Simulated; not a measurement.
# CaRe3: one candidate structure, part 2 of 3

Where does CaRe3 go from the start given, BiF3 (D0_3) type (Fm-3m, No. 225)?

DFT PBE, scalar-relativistic, plane waves, PAW.

## (4) Rough relaxation on the coarse mesh (candidate A)

Input file input.yaml:

```yaml
crystal:
  lattice:
    - [0.0, 3.196604739, 3.196604739]
    - [3.196604739, 0.0, 3.196604739]
    - [3.196604739, 3.196604739, 0.0]
  atoms:
    - { symbol: Ca, position: [0.0, 0.0, 0.0] }
    - { symbol: Re, position: [0.5, 0.5, 0.5] }
    - { symbol: Re, position: [0.25, 0.25, 0.25] }
    - { symbol: Re, position: [0.75, 0.75, 0.75] }
basis:
  ecutwfc: 420
kpoints:
  mp_grid: { grid: [6, 6, 6] }
hamiltonian:
  xc: pbe
scf:
  occupations: { method: gaussian, width: 0.1 }
  lower_state_search: "off"
output:
  forces: true
  stress: true
  eigenvalues: true
relax:
  adjacent_minimum: "off"
  f_tol: 0.04
  max_steps: 70
  cell: { stress_tol: 0.4 }
```

Launch:

```bash
dft run input.yaml --threads 1 --pin off --max-ram 2560MiB --backend cpu --events-out ev --progress --plain --runs-dir out
```

Output:

```text
Warning: RAYON_NUM_THREADS=1 ignored (pool sized by the plan → 1); use --threads N
Engine: dft, aarch64-unknown-linux-gnu
Pseudopotentials: kind: paw
Pseudopotential: Ca, paw, valence charge 10, recommended cutoff 420 eV (normal), Ca.paw
Pseudopotential: Re, paw, valence charge 15, recommended cutoff 420 eV (normal), Re.paw
Functional definition: PBE
  parameter kappa = 0.804
  parameter beta = 0.06672455060314922
  exchange = pbe_x(kappa = kappa, mu = beta*pi^2/3)
  correlation = pbe_c(beta = beta)
Crystal: 4 atoms, lattice volume = 65.328 Å³
Basis set: ecut = 420 eV, 1243 PW (Γ), exchange–correlation on 64×64×64 points (8 copies of the dense FFT grid, shifted against one another)
Bands: 33, of which v1, the nominal top of the filled ones, is band 28 counted from 1 (27 counted from 0)
Symmetry: 48 space group operations
Space group: Fm-3m (ITA 225), of the structure as read, at distance tolerance 4.0e-5 Å
k-points: 16 of 216
Non-local potential: Ca, projectors of the file, l = 0: 3, l = 1: 2, l = 2: 2
Non-local potential: Re, projectors of the file, l = 0: 3, l = 1: 2, l = 2: 2, l = 3: 1
PAW form: soft (Blöchl's): semilocal exchange-correlation on the pseudo side does not see the compensation charge
PAW one-centre angular grid: Ca, 110 points (default); XC on 64 Gauss nodes
PAW one-centre angular grid: Re, 590 points (default); XC on 64 Gauss nodes
Initial density: superposition of atomic densities (neutral atoms: chi_scale 0, normalization atom), corrected by the library's trained network
Initial wavefunctions: pseudopotential atomic-orbital guess
Functional: x = pbe(κ = 0.804, μ = 0.2195149727645171), c = pbe(β = 0.06672455060314922)
SCF iter   1: F=—  HF=-34418.595269 eV  |F-HF|=—  |Δ(HF+E_count)|=         —  Δρ=8.54e-3  dr2=6.57e-2  ethr=1.77e-3  ⟨swp⟩=6.5  Hψ=2040  notcnv=0
preconditioner: auto → none  [insulator: Δε(μ)=0.180 eV  Ē_g=7.988 eV  σ=0.100 eV  W_gap=0.72  n_scr=14 (ndim 8)  ℏωp=24.7 eV  f_vac=0.000  D(μ)=1.85/eV (n_scr^D=14)  ε∞_Penn≈10.6]
SCF iter   2: F=—  HF=-34418.587516 eV  |F-HF|=—  |Δ(HF+E_count)|=   7.75e-3  Δρ=3.98e-3  dr2=9.01e-3  ethr=1.19e-4  ⟨swp⟩=1.1  Hψ=657  notcnv=0  defer=4
SCF iter   3: F=—  HF=-34418.586858 eV  |F-HF|=—  |Δ(HF+E_count)|=   6.58e-4  Δρ=1.04e-3  dr2=8.65e-4  ethr=1.64e-5  ⟨swp⟩=2.0  Hψ=642  notcnv=0  defer=4
SCF iter   4: F=—  HF=-34418.586694 eV  |F-HF|=—  |Δ(HF+E_count)|=   1.64e-4  Δρ=2.38e-4  dr2=2.73e-5  ethr=1.57e-6  ⟨swp⟩=2.0  Hψ=719  notcnv=0  defer=4
SCF iter   5: F=—  HF=-34418.586705 eV  |F-HF|=—  |Δ(HF+E_count)|=   1.06e-5  Δρ=4.66e-5  dr2=1.89e-6  ethr=4.97e-8  ⟨swp⟩=2.0  Hψ=694  notcnv=0  defer=4
SCF iter   6: F=-34418.586705 eV  HF=-34418.586705 eV  |F-HF|=1.53e-8  |Δ(HF+E_count)|=   1.82e-7  Δρ=1.09e-5  dr2=5.34e-8  ethr=1.82e-10  ⟨swp⟩=6.9  Hψ=2060  notcnv=0
SCF 1 converged in 6 iterations: F = -34418.586705 eV  dr2 = 5.34e-8
relax step   1: F+E_penalty+E_count = -34418.58670492 eV  Δ(F+E_penalty+E_count) = +0.000e0 eV  max|allowed force component| = 3.932e-17 eV/Å  Δτ_max = 0.0000 Å  P = -1.057 GPa  Ω = 65.328 Å³  (6 SCF iters, dr2 threshold 1.00e-7 eV, accepted)
Crystal: 4 atoms, lattice volume = 64.302 Å³
Initial density: handed on by an earlier stage of this run
Initial wavefunctions: those handed on with the density
iter 1 solved again at ethr=3.48e-6 eV; its pass at ethr=3.10e-3 eV (dr2=1.91e-3 eV) is discarded
SCF iter   1: F=—  HF=-34418.583574 eV  |F-HF|=—  |Δ(HF+E_count)|=         —  Δρ=1.23e-3  dr2=1.88e-3  ethr=3.48e-6  ⟨swp⟩=1.1  Hψ=2405  notcnv=0
preconditioner: auto → none  [insulator: Δε(μ)=0.192 eV  Ē_g=8.035 eV  σ=0.100 eV  W_gap=0.73  n_scr=14 (ndim 8)  ℏωp=24.9 eV  f_vac=0.000  D(μ)=1.74/eV (n_scr^D=14)  ε∞_Penn≈10.6]
SCF iter   2: F=—  HF=-34418.583216 eV  |F-HF|=—  |Δ(HF+E_count)|=   3.58e-4  Δρ=5.68e-4  dr2=2.09e-4  ethr=3.41e-6  ⟨swp⟩=2.0  Hψ=727  notcnv=0
SCF iter   3: F=—  HF=-34418.583191 eV  |F-HF|=—  |Δ(HF+E_count)|=   2.55e-5  Δρ=2.60e-4  dr2=3.27e-5  ethr=3.81e-7  ⟨swp⟩=2.0  Hψ=742  notcnv=0
SCF iter   4: F=—  HF=-34418.583194 eV  |F-HF|=—  |Δ(HF+E_count)|=   3.36e-6  Δρ=5.13e-5  dr2=1.04e-6  ethr=5.95e-8  ⟨swp⟩=1.4  Hψ=546  notcnv=0
iter 5 did not close the SCF: its close was put off for the readings that it lacked (scf_convergence_deferred on its scf_iter line)
SCF iter   5: F=-34418.583194 eV  HF=-34418.583194 eV  |F-HF|=1.98e-9  |Δ(HF+E_count)|=   2.02e-7  Δρ=6.07e-6  dr2=1.17e-8  ethr=1.90e-9  ⟨swp⟩=2.2  Hψ=793  notcnv=0
SCF iter   6: F=-34418.583194 eV  HF=-34418.583194 eV  |F-HF|=3.64e-11  |Δ(HF+E_count)|=   3.66e-9  Δρ=1.05e-6  dr2=1.88e-10  ethr=2.12e-11  ⟨swp⟩=1.2  Hψ=1609  notcnv=0
SCF 2 converged in 6 iterations: F = -34418.583194 eV  dr2 = 1.88e-10
relax step   2: F+E_penalty+E_count = -34418.58319439 eV  Δ(F+E_penalty+E_count) = +3.511e-3 eV  max|allowed force component| = 1.758e-16 eV/Å  Δτ_max = 0.0000 Å  P = +2.420 GPa  Ω = 64.302 Å³  energy of the carried Pulay correction = +6.889e-4 eV  (6 SCF iters, dr2 threshold 4.00e-7 eV, rejected (line search))
Crystal: 4 atoms, lattice volume = 65.012 Å³
iter 1 solved again at ethr=1.49e-6 eV; its pass at ethr=3.10e-3 eV (dr2=8.17e-4 eV) is discarded
SCF iter   1: F=—  HF=-34418.588153 eV  |F-HF|=—  |Δ(HF+E_count)|=         —  Δρ=8.51e-4  dr2=9.13e-4  ethr=1.49e-6  ⟨swp⟩=2.0  Hψ=2403  notcnv=0
preconditioner: auto → none  [insulator: Δε(μ)=0.170 eV  Ē_g=7.967 eV  σ=0.100 eV  W_gap=0.68  n_scr=14 (ndim 8)  ℏωp=24.8 eV  f_vac=0.000  D(μ)=1.82/eV (n_scr^D=14)  ε∞_Penn≈10.7]
SCF iter   2: F=—  HF=-34418.587982 eV  |F-HF|=—  |Δ(HF+E_count)|=   1.72e-4  Δρ=3.95e-4  dr2=1.03e-4  ethr=1.49e-6  ⟨swp⟩=2.0  Hψ=751  notcnv=0
SCF iter   3: F=—  HF=-34418.587963 eV  |F-HF|=—  |Δ(HF+E_count)|=   1.85e-5  Δρ=1.80e-4  dr2=1.62e-5  ethr=1.87e-7  ⟨swp⟩=2.0  Hψ=760  notcnv=0
SCF iter   4: F=—  HF=-34418.587981 eV  |F-HF|=—  |Δ(HF+E_count)|=   1.80e-5  Δρ=3.76e-5  dr2=5.74e-7  ethr=2.95e-8  ⟨swp⟩=1.4  Hψ=547  notcnv=0
SCF iter   5: F=—  HF=-34418.587980 eV  |F-HF|=—  |Δ(HF+E_count)|=   8.55e-7  Δρ=4.80e-6  dr2=7.79e-9  ethr=1.04e-9  ⟨swp⟩=2.3  Hψ=782  notcnv=0
SCF iter   6: F=-34418.587980 eV  HF=-34418.587980 eV  |F-HF|=2.18e-11  |Δ(HF+E_count)|=   2.34e-9  Δρ=8.19e-7  dr2=1.29e-10  ethr=4.65e-12  ⟨swp⟩=4.0  Hψ=1627  notcnv=0
SCF 3 converged in 6 iterations: F = -34418.587980 eV  dr2 = 1.29e-10
relax step   3: F+E_penalty+E_count = -34418.58798022 eV  Δ(F+E_penalty+E_count) = -1.275e-3 eV  max|allowed force component| = 1.908e-16 eV/Å  Δτ_max = 0.0000 Å  P = -0.021 GPa  Ω = 65.012 Å³  energy of the carried Pulay correction = +2.106e-4 eV  (6 SCF iters, accepted)
Initial wavefunctions: pseudopotential atomic-orbital guess (no wavefunctions were taken with the density)
iter 1 solved again at ethr=4.62e-7 eV; its pass at ethr=3.10e-3 eV (dr2=2.54e-4 eV) is discarded
SCF iter   1: F=—  HF=-34418.587718 eV  |F-HF|=—  |Δ(HF+E_count)|=         —  Δρ=2.08e-5  dr2=4.06e-8  ethr=4.62e-7  ⟨swp⟩=2.9  Hψ=3322  notcnv=0
eigensolver tolerance schedule: the retry pair's looser diagonalisation over-reported the residual by 6256.92 of it (diagonalisation noise at 13.66 of the residual, at the tolerance the schedule requests for it); recorded, not acted on — ethr = c·dr2/N_el stays at c = 1.0e-1
preconditioner: auto → none  [insulator: Δε(μ)=0.173 eV  Ē_g=7.975 eV  σ=0.100 eV  W_gap=0.69  n_scr=14 (ndim 8)  ℏωp=24.8 eV  f_vac=0.000  D(μ)=1.81/eV (n_scr^D=14)  ε∞_Penn≈10.7]
SCF iter   2: F=—  HF=-34418.587726 eV  |F-HF|=—  |Δ(HF+E_count)|=   8.13e-6  Δρ=9.64e-6  dr2=7.50e-9  ethr=7.38e-11  ⟨swp⟩=2.6  Hψ=1012  notcnv=0
iter 3 did not close the SCF: its close was put off for the readings that it lacked (scf_convergence_deferred on its scf_iter line)
SCF iter   3: F=-34418.587726 eV  HF=-34418.587726 eV  |F-HF|=1.96e-10  |Δ(HF+E_count)|=   2.74e-9  Δρ=1.42e-6  dr2=5.74e-10  ethr=1.36e-11  ⟨swp⟩=2.0  Hψ=963  notcnv=0
iter 4 did not close the SCF: its close was put off for the readings that it lacked (scf_convergence_deferred on its scf_iter line)
SCF iter   4: F=-34418.587726 eV  HF=-34418.587726 eV  |F-HF|=2.18e-11  |Δ(HF+E_count)|=  4.37e-11  Δρ=4.03e-7  dr2=4.16e-11  ethr=1.04e-12  ⟨swp⟩=2.0  Hψ=932  notcnv=0
iter 5 did not close the SCF: its close was put off for the readings that it lacked (scf_convergence_deferred on its scf_iter line)
SCF iter   5: F=-34418.587726 eV  HF=-34418.587726 eV  |F-HF|=0.00e0  |Δ(HF+E_count)|=    0.00e0  Δρ=1.55e-7  dr2=1.40e-11  ethr=1.00e-12  ⟨swp⟩=1.6  Hψ=542  notcnv=0
iter 6 did not close the SCF: its close was put off for the readings that it lacked (scf_convergence_deferred on its scf_iter line)
SCF iter   6: F=-34418.587726 eV  HF=-34418.587726 eV  |F-HF|=7.28e-12  |Δ(HF+E_count)|=  1.46e-11  Δρ=2.99e-8  dr2=3.73e-13  ethr=1.00e-12  ⟨swp⟩=1.0  Hψ=528  notcnv=0
SCF iter   7: F=-34418.587726 eV  HF=-34418.587726 eV  |F-HF|=7.28e-12  |Δ(HF+E_count)|=  7.28e-12  Δρ=1.42e-9  dr2=1.01e-15  ethr=1.00e-12  ⟨swp⟩=1.0  Hψ=1120  notcnv=0
SCF 4 converged in 7 iterations: F = -34418.587726 eV  dr2 = 1.01e-15
relax step   4: F+E_penalty+E_count = -34418.58772642 eV  Δ(F+E_penalty+E_count) = +2.538e-4 eV  max|allowed force component| = 1.665e-16 eV/Å  Δτ_max = 0.0000 Å  P = -0.020 GPa  Ω = 65.012 Å³  stress off target by 1.96e-2 GPa  SCF on the basis re-selected at this cell (its energy is not comparable with the rows above)  (7 SCF iters)
basis re-selected at this cell: Δ(F+E_penalty+E_count) = +2.538e-4 eV, ΔP = +0.001 GPa vs the last step (what re-selecting the basis moved, of the pressure what is left beyond the Pulay correction that the steps carried, after the strain that the cell walked since its last selection, with what the two solves' SCF thresholds leave and, on support functions, any second-order correction that the steps lacked; it is no measure of the basis error at this ecutwfc). This SCF's stress stands 1.96e-2 GPa from its target on what of the cell is left free (relax.cell.stress_tol is 4.00e-1 GPa) and its largest allowed force component is 1.67e-16 eV/Å (relax.f_tol is 4.00e-2 eV/Å): within both
SCF converged after 7 iterations
Free energy (F): -34418.587726 eV
Harris-Foulkes:  -34418.587726 eV  (|F-HF|=7.28e-12)
Internal energy: -34418.578653 eV  (E = F + TS)
E sigma→0 (E₀):  -34418.583190 eV
Entropy (-TS):   -0.009073 eV (-2.268 meV/atom)
Fermi energy:    19.571647 eV
--- Per-component energies (eV) ---
  E_band       = -415.333378
  E_kinetic    = 1899.965129
  E_local      = -3173.080132  (includes V_loc(G=0)·N_el)
  E_nonlocal   = 215.284737
  E_hartree    = 1109.988572
  E_xc         = -1347.430226
  E_vxc        = -1081.530685  (∫ρ·V_xc dr)
  E_paw        = -26836.519857  (= ΣΔE_a)
  E_vpaw       = -495.949321  (= ΣTr[D̂ρ^β])
  E_aug_tail   = -0.000251  (compensation charges beyond the density's cutoff)
  E_ewald      = -6286.786625
  E_smearing   = -0.009073  (= −TS)
  E_closure    = -0.000000  (closes the sum)
  Σ components = -34418.587726   (vs F -34418.587726, Δ=0.00e0)
--- Forces (eV/Å), atoms counted from 1 ---
  atom   1  Ca    -0.00000000    -0.00000000    -0.00000000
  atom   2  Re     0.00000000    -0.00000000    -0.00000000
  atom   3  Re    -0.00000000    -0.00000000    -0.00000000
  atom   4  Re     0.00000000     0.00000000     0.00000000
  max |Σ_I F_I| component: 1.85e-17 eV/Å
--- Stress (GPa, compression-positive) ---
       -0.019618       0.000000       0.000000
        0.000000      -0.019618       0.000000
        0.000000       0.000000      -0.019618
  P = ⅓ Tr σ = -0.0196 GPa (-0.196 kbar)
--- Band table (eV; the first three rows and the last of 16) ---
  k-point 0: bands = ["-60.6535", "-60.1122", "-60.1021", "-22.5588", "-22.5588", "-22.5588", "-22.0752", "-22.0752", "-22.0752", "-21.8741", "-21.8741", "-21.8741", "-19.0819", "-0.4048", "-0.4048", "-0.4048", "11.4225", "14.7158", "14.7158", "16.9697", "16.9697", "16.9697", "17.1350", "17.1350", "17.1350", "19.8357", "19.8357", "19.8357", "21.0634", "21.0634", "21.8028", "21.8028", "25.5279"]
  k-point 1: bands = ["-60.6526", "-60.1121", "-60.1031", "-22.5694", "-22.5694", "-22.5635", "-22.0611", "-22.0611", "-22.0426", "-21.9104", "-21.8778", "-21.8778", "-19.0724", "-0.4189", "-0.4039", "-0.4039", "11.8855", "15.0091", "15.0091", "16.2605", "16.7032", "16.7032", "17.3677", "17.3677", "17.3707", "19.5297", "19.5297", "19.8008", "20.9728", "20.9728", "21.8191", "21.8191", "23.2635"]
  k-point 2: bands = ["-60.6508", "-60.1113", "-60.1057", "-22.5890", "-22.5890", "-22.5643", "-22.0331", "-22.0331", "-22.0034", "-21.9631", "-21.8860", "-21.8860", "-19.0550", "-0.4428", "-0.4021", "-0.4021", "13.0681", "15.7720", "15.7720", "15.9011", "16.5347", "16.5347", "16.5676", "17.4525", "17.4525", "18.6799", "18.6799", "19.2266", "20.9323", "20.9323", "21.7784", "21.7784", "21.8285"]
  k-point 15: bands = ["-60.6488", "-60.1108", "-60.1083", "-22.6556", "-22.6084", "-22.5249", "-22.1078", "-21.9413", "-21.9352", "-21.9344", "-21.9311", "-21.9198", "-19.0390", "-0.4461", "-0.4019", "-0.3860", "14.4816", "14.5698", "15.0662", "15.9090", "16.6266", "16.7423", "17.3550", "17.7871", "18.0093", "18.9423", "19.0827", "19.2910", "20.8960", "20.9319", "20.9489", "21.5858", "22.2631"]
--- Relaxed structure (3 steps of the walk, 2 accepted, 1 SCFs on fresh bases) ---
  F+E_penalty+E_count = -34418.58772642 eV   max|allowed force component| = 1.665e-16 eV/Å   (the final SCF, on the basis selected at the relaxed cell)
  cell:  # Å, volume = 65.0125 Å³
    - [9.553822561679232e-36, 3.191456213199711, 3.191456213199711]
    - [3.191456213199711, 3.2791505563263617e-35, 3.191456213199711]
    - [3.191456213199711, 3.191456213199711, 1.719190466177174e-35]
  atoms:
    - { symbol: Ca, position: [-5.3345678018556686e-36, 6.883945950188749e-36, 2.6084467560544263e-36] }
    - { symbol: Re, position: [0.4999999999999999, 0.4999999999999999, 0.4999999999999999] }
    - { symbol: Re, position: [0.24999999999999994, 0.24999999999999994, 0.24999999999999994] }
    - { symbol: Re, position: [0.7499999999999999, 0.7499999999999999, 0.7499999999999999] }
```

It took 7 s on 1 thread of Arm Neoverse V2, shared host; peak memory 0.34 GiB.

Relaxation path:

```csv
step,E - E(step 1) (eV/cell),largest force component (eV/Å),pressure (GPa),volume (Å³)
1,0.0000,0.0000,-1.06,65.33
2,0.0035,0.0000,2.42,64.30
3,-0.0013,0.0000,-0.02,65.01
4,-0.0010,0.0000,-0.02,65.01
```

Step 1 is the start. Step 4 repeats the geometry before it on a plane-wave basis chosen anew for that cell, so its energy need not be comparable with the rows above. Step 2 was tried and not accepted.

Lengths and angles in the start's conventional setting:

|  | before | after | change |
| --- | --- | --- | --- |
| a (Å) | 6.393 | 6.383 | -0.2 % |
| b (Å) | 6.393 | 6.383 | -0.2 % |
| c (Å) | 6.393 | 6.383 | -0.2 % |
| volume (Å³/atom) | 16.33 | 16.25 | -0.5 % |
| shortest distance (Å) | 2.768 | 2.764 | -0.2 % |
| space group (0.01 Å) | Fm-3m | Fm-3m | same |

The run keeps the 48 symmetry operations of the start, so it could not have lowered the symmetry.

(Part 2 of 3 ends here.)
